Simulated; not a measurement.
**GaGe2: a trial structure relaxed**

Aim: relax GaGe2 from this start, beta-cristobalite type (Fd-3m, No. 227), and see where it ends.

Method: DFT r2SCAN, scalar-relativistic, plane waves, PAW.

**1. Starting point**

The structure is cubic, space group Fd-3m (No. 227). The conventional cell has a = 8.300 Å, b = 8.300 Å, c = 8.300 Å, α = 90.00°, β = 90.00°, γ = 90.00°. Ga (site symmetry -43m) has 4 Ge at 1.80 Å as nearest neighbours. Ge (site symmetry -3m) is surrounded by 2 Ga at 1.80 Å.

As a file:

```xyz
6
Lattice="0.0000 4.1502 4.1502 4.1502 0.0000 4.1502 4.1502 4.1502 0.0000" Properties=species:S:1:pos:R:3 pbc="T T T"
Ga    4.1502    4.1502    4.1502
Ga    6.2253    6.2253    6.2253
Ge    5.1877    5.1877    5.1877
Ge    5.1877    3.1126    3.1126
Ge    3.1126    3.1126    5.1877
Ge    3.1126    5.1877    3.1126
```

**2. Probe: one point at the start**

File input.yaml:

```yaml
crystal:
  lattice:
    - [0.0, 4.1501948232, 4.1501948232]
    - [4.1501948232, 0.0, 4.1501948232]
    - [4.1501948232, 4.1501948232, 0.0]
  atoms:
    - { symbol: Ga, position: [0.5, 0.5, 0.5] }
    - { symbol: Ga, position: [0.75, 0.75, 0.75] }
    - { symbol: Ge, position: [0.625, 0.625, 0.625] }
    - { symbol: Ge, position: [0.125, 0.625, 0.625] }
    - { symbol: Ge, position: [0.625, 0.625, 0.125] }
    - { symbol: Ge, position: [0.625, 0.125, 0.625] }
basis:
  ecutwfc: 500
kpoints:
  mp_grid: { grid: [4, 4, 4] }
hamiltonian:
  xc: r2scan
scf:
  occupations: { method: gaussian, width: 0.1 }
  lower_state_search: "off"
output:
  forces: true
  stress: true
  eigenvalues: true
```

Log, shortened:

```text
[...]
SCF converged after 7 iterations
Free energy (F): -24757.391307 eV
[...]
E sigma→0 (E₀):  -24757.381341 eV
Entropy (-TS):   -0.019932 eV (-3.322 meV/atom)
Fermi energy:    7.104228 eV
[...]
--- Forces (eV/Å), atoms counted from 1 ---
  atom   1  Ga     0.00000000    -0.00000000     0.00000000
  atom   2  Ga    -0.00000000    -0.00000000     0.00000000
  atom   3  Ge     0.00000000    -0.00000000    -0.00000000
  atom   4  Ge     0.00000000    -0.00000000    -0.00000000
  atom   5  Ge     0.00000000    -0.00000000    -0.00000000
  atom   6  Ge     0.00000000    -0.00000000    -0.00000000
[...]
--- Stress (GPa, compression-positive) ---
       93.885761      -0.000000       0.000000
       -0.000000      93.885761       0.000000
       -0.000000      -0.000000      93.885761
  P = ⅓ Tr σ = 93.8858 GPa (938.858 kbar)
--- Band table (eV; the first three rows and the last of 8) ---
[...]
```

Wall time 6.4 s (1 thread of an x86-64 CPU, shared host); peak memory 0.86 GiB.

The probe gives pressure 93.9 GPa, largest force 0.00 eV/Å, gap on this mesh none (metal). Stress or forces are large, so a loose relaxation on a coarse mesh comes first.

(Part 1 of 3 ends here.)
